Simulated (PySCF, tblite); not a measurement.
# C6H12FGeN: geometry, infrared bands and NMR shifts

Wanted: the infrared bands and NMR shifts of C6H12FGeN (`CN(C)[C@@H]1CC=[C](F)[GeH2]1`), by calculation.

Programs: tblite 0.8.0 and PySCF 2.14.0, with density-fitted response routines of our own. Each step states its level of theory. These are calculated values for one molecule in the gas phase, unless marked as measured. Atoms are numbered from 0 throughout.

**1. The molecule as given**

21 atoms, charge 0, multiplicity 1; geometry from: force field or distance geometry start.

Bonds of the start (Å): C0–N1 1.47, N1–C2 1.46, N1–C3 1.49, C3–C4 1.56, C4–C5 1.50, C5–C6 1.33, C6–F7 1.36, C6–Ge8 1.88, Ge8–C3 1.95, C0–H9 1.11, C0–H10 1.12, C0–H11 1.12, C2–H12 1.11, C2–H13 1.11, C2–H14 1.12, C3–H15 1.09, C4–H16 1.11, C4–H17 1.12, C5–H18 1.08, Ge8–H19 1.55, Ge8–H20 1.56.

**2. Relaxing the molecule with GFN2-xTB**

The job: settings as JSON, then the geometry in Å.

```
{"job": {"kind": "relax", "xc": "GFN2-xTB", "basis": "xTB"}, "charge": 0, "multiplicity": 1}
C     -2.141400    -0.873600    -0.003200
N     -1.178100     0.175000     0.366200
C     -1.763800     1.485700     0.094400
C      0.097300     0.001500    -0.382900
C      0.764900    -1.380000    -0.086100
C      2.263000    -1.252500    -0.147500
C      2.779000    -0.033500     0.000800
F      4.118400     0.213000     0.077000
Ge     1.460800     1.297700     0.138800
H     -1.806800    -1.874800     0.324300
H     -2.328600    -0.881900    -1.103100
H     -3.123300    -0.707500     0.517400
H     -1.154400     2.305600     0.520500
H     -2.760300     1.583700     0.582500
H     -1.903900     1.657700    -1.001100
H     -0.073700     0.096700    -1.458600
H      0.498000    -1.733100     0.926900
H      0.428700    -2.134900    -0.840000
H      2.906300    -2.124400    -0.193000
H      1.625800     2.416000    -0.921000
H      1.283300     1.780400     1.608100
```

The run is started by

```
OMP_NUM_THREADS=1 python probes_run.py task.json out
```

This one command runs all jobs of the session in turn.

The log of the run:

```text
step      E/eV     max force
  0    -775.22383    1.975
  1    -775.35687    0.750
  2    -775.40979    0.431
  3    -775.43010    0.488
  4    -775.44965    0.376
  5    -775.46903    0.266
  6    -775.47993    0.267
  7    -775.48989    0.282
  8    -775.49789    0.233
  9    -775.50328    0.133
 10    -775.50647    0.107
 11    -775.50870    0.087
 12    -775.51083    0.101
 13    -775.51276    0.077
 14    -775.51398    0.065
 15    -775.51456    0.044
 16    -775.51490    0.044
 17    -775.51523    0.041
 18    -775.51558    0.052
 19    -775.51589    0.042
 20    -775.51615    0.041
 21    -775.51640    0.040
 22    -775.51671    0.050
 23    -775.51707    0.048
 24    -775.51740    0.038
 25    -775.51763    0.034
 26    -775.51779    0.032
 27    -775.51794    0.033
 28    -775.51812    0.036
 29    -775.51833    0.047
 30    -775.51852    0.040
 31    -775.51869    0.035
 32    -775.51883    0.028
 33    -775.51895    0.025
 34    -775.51906    0.023
 35    -775.51916    0.027
 36    -775.51924    0.026
 37    -775.51931    0.014
 38    -775.51936    0.016
 39    -775.51939    0.013
 40    -775.51943    0.016
 41    -775.51946    0.012
 42    -775.51949    0.013
 43    -775.51951    0.009
```

Along the way: (not every step is listed)

| step | energy from step 0 (eV) | largest force (eV/Å) |
| --- | --- | --- |
| 0 | 0.0000 | 1.9746 |
| 1 | -0.1330 | 0.7498 |
| 2 | -0.1860 | 0.4310 |
| 3 | -0.2063 | 0.4883 |
| 4 | -0.2258 | 0.3756 |
| 5 | -0.2452 | 0.2657 |
| 6 | -0.2561 | 0.2667 |
| 7 | -0.2661 | 0.2818 |
| 8 | -0.2741 | 0.2329 |
| 11 | -0.2849 | 0.0869 |
| 14 | -0.2901 | 0.0655 |
| 17 | -0.2914 | 0.0414 |
| 20 | -0.2923 | 0.0408 |
| 23 | -0.2932 | 0.0477 |
| 26 | -0.2940 | 0.0320 |
| 29 | -0.2945 | 0.0471 |
| 32 | -0.2950 | 0.0277 |
| 35 | -0.2953 | 0.0268 |
| 38 | -0.2955 | 0.0162 |
| 39 | -0.2956 | 0.0130 |
| 40 | -0.2956 | 0.0164 |
| 41 | -0.2956 | 0.0122 |
| 42 | -0.2957 | 0.0127 |
| 43 | -0.2957 | 0.0090 |

Distances of close pairs at the start and the end, largest changes first:

| bond | before (Å) | after (Å) | change (Å) |
| --- | --- | --- | --- |
| C6–Ge8 | 1.879 | 1.947 | +0.068 |
| Ge8–H20 | 1.557 | 1.504 | -0.053 |
| C3–Ge8 | 1.952 | 2.005 | +0.052 |
| Ge8–H19 | 1.550 | 1.506 | -0.043 |
| N1–C3 | 1.489 | 1.452 | -0.038 |
| C0–H11 | 1.124 | 1.089 | -0.035 |
| C4–H17 | 1.119 | 1.093 | -0.026 |
| C2–H13 | 1.114 | 1.089 | -0.025 |

The next job starts from the end point, and lists it.

**3. Infrared spectrum with GFN2-xTB**

The job: settings as JSON, then the geometry in Å.

```
{"job": {"kind": "ir", "xc": "GFN2-xTB", "basis": "xTB"}, "charge": 0, "multiplicity": 1}
C     -2.144450    -0.894072    -0.036748
N     -1.200392     0.144693     0.333922
C     -1.774998     1.447394     0.079926
C      0.071689     0.004008    -0.350927
C      0.745986    -1.350958    -0.064699
C      2.240277    -1.247207    -0.114976
C      2.784835    -0.043916    -0.004071
F      4.124249     0.138777     0.004373
Ge     1.450502     1.362888     0.170075
H     -1.758514    -1.868927     0.249692
H     -2.357060    -0.900636    -1.117676
H     -3.077554    -0.727301     0.499424
H     -1.094848     2.218473     0.449065
H     -2.719456     1.533207     0.615239
H     -1.957583     1.628804    -0.991163
H     -0.070240     0.085709    -1.448660
H      0.458572    -1.675979     0.939216
H      0.407543    -2.115500    -0.768280
H      2.817587    -2.156353    -0.205492
H      1.651933     2.511766    -0.782616
H      1.393003     1.922073     1.564637
```

The log of the run:

```text
mode    cm-1     km/mol
  1      59.6      0.98
  2      79.8      0.66
  3     150.3      0.32
  4     214.1      0.56
  5     228.1      0.37
  6     251.4      8.71
  7     267.6      5.10
  8     280.3      2.82
  9     299.7      2.62
 10     326.8      2.81
 11     328.0      4.50
 12     405.8     35.83
 13     450.0      5.05
 14     488.5     21.14
 15     537.0     44.42
 16     573.3     45.33
 17     583.6     88.87
 18     618.6     62.39
 19     652.7     37.98
 20     824.7    185.23
 21     831.2     47.43
 22     898.3     37.67
 23     937.5      2.44
 24     991.0      0.44
 25    1037.0      4.30
 26    1058.3     11.43
 27    1073.3      2.53
 28    1098.8      5.32
 29    1120.1    115.75
 30    1144.3      5.69
 31    1153.0     43.86
 32    1215.7     15.29
 33    1223.2     24.90
 34    1236.4     14.42
 35    1263.1      7.80
 36    1289.7      6.60
 37    1314.3      4.47
 38    1410.2      0.52
 39    1423.5      0.06
 40    1470.0      4.59
 41    1474.9      3.98
 42    1483.5      3.08
 43    1491.9      1.48
 44    1503.1      7.68
 45    1672.8     22.08
 46    1935.1    241.65
 47    1997.4    466.66
 48    2709.9     91.30
 49    2840.2     26.19
 50    2850.8    146.57
 51    2941.8     30.72
 52    2960.7      2.29
 53    2963.4     80.95
 54    3011.8      3.46
 55    3017.2     73.57
 56    3041.5     28.96
 57    3069.1     40.02
```

Which atoms move in the most intense modes:

| cm⁻¹ | km/mol | atoms |
| --- | --- | --- |
| 584 | 88.9 | H20 42 %, H19 10 % |
| 825 | 185.2 | H19 44 %, H20 39 % |
| 1120 | 115.8 | C6 34 %, F7 16 %, H16 15 %, H15 11 % |
| 1935 | 241.7 | H19 60 %, H20 39 % |
| 1997 | 466.7 | H20 60 %, H19 38 % |
| 2710 | 91.3 | H15 93 % |
| 2851 | 146.6 | H10 72 %, H14 21 % |
| 2963 | 81.0 | H12 53 %, H17 30 %, H16 12 % |

**4. Shielding tensors: PBE0/pcSseg-1**

Settings changed since step 3:

```diff
@@ -1,2 +1,2 @@
-{"job": {"kind": "ir", "xc": "GFN2-xTB", "basis": "xTB"}, "charge": 0, "multiplicity": 1}
+{"job": {"kind": "nmr", "xc": "PBE0", "basis": "pcSseg-1"}, "charge": 0, "multiplicity": 1}
 C     -2.144450    -0.894072    -0.036748
```

Method: GIAO PBE0/pcSseg-1 NMR shielding, non-relativistic, gas phase.

The log of the run:

```text
coarse grid: 78584 points
cycle   1  E = -2466.3454914494  dE =  4.731e-01  |g| = 9.652e-01  |ddm| = 4.226e+00
cycle   2  E = -2466.3028645844  dE =  4.263e-02  |g| = 1.043e+00  |ddm| = 1.214e+00
cycle   3  E = -2466.4305511855  dE = -1.277e-01  |g| = 1.469e-01  |ddm| = 7.917e-01
cycle   4  E = -2466.4341761051  dE = -3.625e-03  |g| = 6.951e-02  |ddm| = 1.719e-01
cycle   5  E = -2466.4352076869  dE = -1.032e-03  |g| = 1.280e-02  |ddm| = 6.069e-02
cycle   6  E = -2466.4352367315  dE = -2.904e-05  |g| = 5.319e-03  |ddm| = 1.454e-02
cycle   7  E = -2466.4352422979  dE = -5.566e-06  |g| = 9.529e-04  |ddm| = 5.053e-03
final grid: 167352 points
cycle   8  E = -2466.4352315796  dE =  1.396e-08  |g| = 1.337e-03  |ddm| = 3.838e-03
cycle   9  E = -2466.4352310533  dE =  5.262e-07  |g| = 2.116e-03  |ddm| = 3.226e-03
cycle  10  E = -2466.4352319552  dE = -9.019e-07  |g| = 2.092e-04  |ddm| = 1.882e-03
cycle  11  E = -2466.4352319653  dE = -1.009e-08  |g| = 4.756e-05  |ddm| = 2.306e-04
cycle  12  E = -2466.4352319657  dE = -4.165e-10  |g| = 7.543e-06  |ddm| = 4.489e-05
converged SCF energy = -2466.4352319657

GIAO shielding tensors (ppm)
atom      isotropic    diamagn.    paramagn.     s11        s22        s33       span
  0 C      141.535     247.848    -106.313    109.967    130.245    184.393     74.427
  1 N      214.223     321.633    -107.410    183.399    213.283    245.987     62.588
  2 C      132.780     248.693    -115.913    102.513    113.164    182.663     80.150
  3 C      120.673     251.813    -131.140     88.693    108.177    165.150     76.457
  4 C      149.407     250.480    -101.073    133.282    148.520    166.420     33.138
  5 C       56.717     256.326    -199.609    -52.973     85.990    137.135    190.108
  6 C        9.292     259.394    -250.102    -83.023     47.766     63.132    146.155
  7 F      287.491     473.285    -185.794    168.910    272.342    421.222    252.312
  8 Ge    1486.641    2755.481   -1268.840   1419.211   1461.557   1579.154    159.943
  9 H       29.030      31.416      -2.386     23.648     28.336     35.106     11.457
 10 H       30.353      30.687      -0.334     26.958     27.609     36.491      9.532
 11 H       29.354      30.215      -0.860     24.900     26.526     36.637     11.737
 12 H       29.409      31.446      -2.037     24.152     29.883     34.193     10.040
 13 H       29.104      30.339      -1.235     24.717     26.148     36.446     11.729
 14 H       29.735      30.680      -0.945     26.086     27.680     35.439      9.353
 15 H       29.153      34.136      -4.983     27.264     28.758     31.437      4.173
 16 H       29.163      32.640      -3.477     24.722     29.204     33.563      8.841
 17 H       29.071      32.241      -3.169     23.651     28.572     34.991     11.341
 18 H       25.653      29.205      -3.552     23.556     24.892     28.512      4.957
 19 H       27.252      29.295      -2.043     20.879     22.008     38.870     17.991
 20 H       27.101      29.308      -2.207     20.919     22.262     38.123     17.204
```

It took 52 s on 1 thread of Arm Neoverse V2, shared host; peak memory 1 GiB.

The references, computed at this level on geometries of the same kind, shield at (ppm): ¹H TMS 31.72, ¹³C TMS 186.9, ¹⁹F CFCl3 170.9, ¹⁵N NH3 267.7, ⁷³Ge GeMe4 1331. Their shielding less the atom's gives the shift. The references are single molecules in the gas phase, so shifts against H2O, NH3, PH3, H3PO4 or CFCl3 are not on the usual liquid scales and can be off by tens of ppm. Atoms listed in one row are averaged.

| atoms | environment | σ (ppm) | δ (ppm) |
| --- | --- | --- | --- |
| C6 | fully substituted alkene carbon | 9.3 | 177.6 |
| C5 | alkene CH | 56.7 | 130.2 |
| C3 | sp3 CH bonded to Ge and N | 120.7 | 66.3 |
| C0, C2 | methyl carbon bonded to N | 137.2 | 49.8 |
| C4 | allylic sp3 CH2 | 149.4 | 37.5 |
| H18 | hydrogen on an alkene CH | 25.65 | 6.06 |
| H20 | hydrogen on a germanium bonded to 2 C, in a 5-membered ring | 27.10 | 4.62 |
| H19 | hydrogen on a germanium bonded to 2 C, in a 5-membered ring | 27.25 | 4.46 |
| H17 | hydrogen on an allylic sp3 CH2 | 29.07 | 2.65 |
| H15 | hydrogen on an sp3 CH bonded to Ge and N | 29.15 | 2.56 |
| H16 | hydrogen on an allylic sp3 CH2 | 29.16 | 2.55 |
| H9, H10, H11, H12, H13, H14 | hydrogen on a methyl carbon bonded to N | 29.50 | 2.22 |
| N1 | amine nitrogen | 214.2 | 53.5 |
| F7 | vinylic fluorine | 287.5 | -116.5 |
| Ge8 | germanium bonded to 2 C, 2 H, in a 5-membered ring | 1487 | -156 |

The run also stored atomic charges by several schemes (e):

| atoms | Mulliken | IAO | Hirshfeld | ESP fit |
| --- | --- | --- | --- | --- |
| C0, C2 | -0.09 | -0.30 | -0.07 | -0.36 |
| N1 | -0.56 | -0.24 | -0.10 | -0.20 |
| C3 | -0.36 | -0.22 | -0.05 | -0.16 |
| C4 | -0.13 | -0.26 | -0.07 | -0.12 |
| C5 | -0.18 | -0.19 | -0.07 | -0.28 |
| C6 | 0.04 | 0.04 | -0.02 | 0.10 |
| F7 | -0.28 | -0.27 | -0.10 | -0.17 |
| Ge8 | 0.49 | 0.59 | 0.32 | 0.28 |

Mayer bond orders: C0–N1 0.97, N1–C2 0.98, N1–C3 0.92, C3–C4 0.98, C4–C5 1.06, C5–C6 1.78, C6–F7 0.90, C6–Ge8 0.89, Ge8–C3 0.88.

Ring of atoms C3, C4, C5, C6, Ge8: NICS(0) -4.7, NICS(1) -3.1, NICS(1)zz 1.1 ppm (means of both faces).

**5. What came out**

```
                                                               quantity                                         value
                              strongest single infrared mode (GFN2-xTB)                         1997 cm⁻¹, 467 km/mol
                                           zero-point energy (GFN2-xTB)                                102.6 kcal/mol
¹³C shifts against TMS (PBE0/pcSseg-1, means over atoms taken as alike)            177.6, 130.2, 66.3, 49.8, 37.5 ppm
 ¹H shifts against TMS (PBE0/pcSseg-1, means over atoms taken as alike)  6.06, 4.62, 4.46, 2.65, 2.56, 2.55, 2.22 ppm
                                 ¹⁵N shifts against NH3 (PBE0/pcSseg-1)                                      53.5 ppm
                               ¹⁹F shifts against CFCl3 (PBE0/pcSseg-1)                                    -116.5 ppm
                              ⁷³Ge shifts against GeMe4 (PBE0/pcSseg-1)                                      -156 ppm
```

**Reading.** Relaxing lowered the energy by 0.296 eV in 43 steps; the close pair that moved most is C6–Ge8, from 1.879 to 1.947 Å. All 57 modes are real, so the xTB geometry is a minimum. The strongest single mode, at 1997 cm⁻¹, moves mainly H20 and H19. Unscaled tight-binding wavenumbers are off by several per cent, some by more. Its intensities can rank the bands wrongly. The most deshielded hydrogen is H18 (hydrogen on an alkene CH), at 6.06 ppm: attached to an sp2 carbon and in the plane of the double bond. At PBE0/pcSseg-1: The widest tensor belongs to F7: span 252 ppm, with a paramagnetic part of -186 ppm. Spin-orbit coupling is left out, which matters for shieldings and couplings at and beside the heavy atoms.
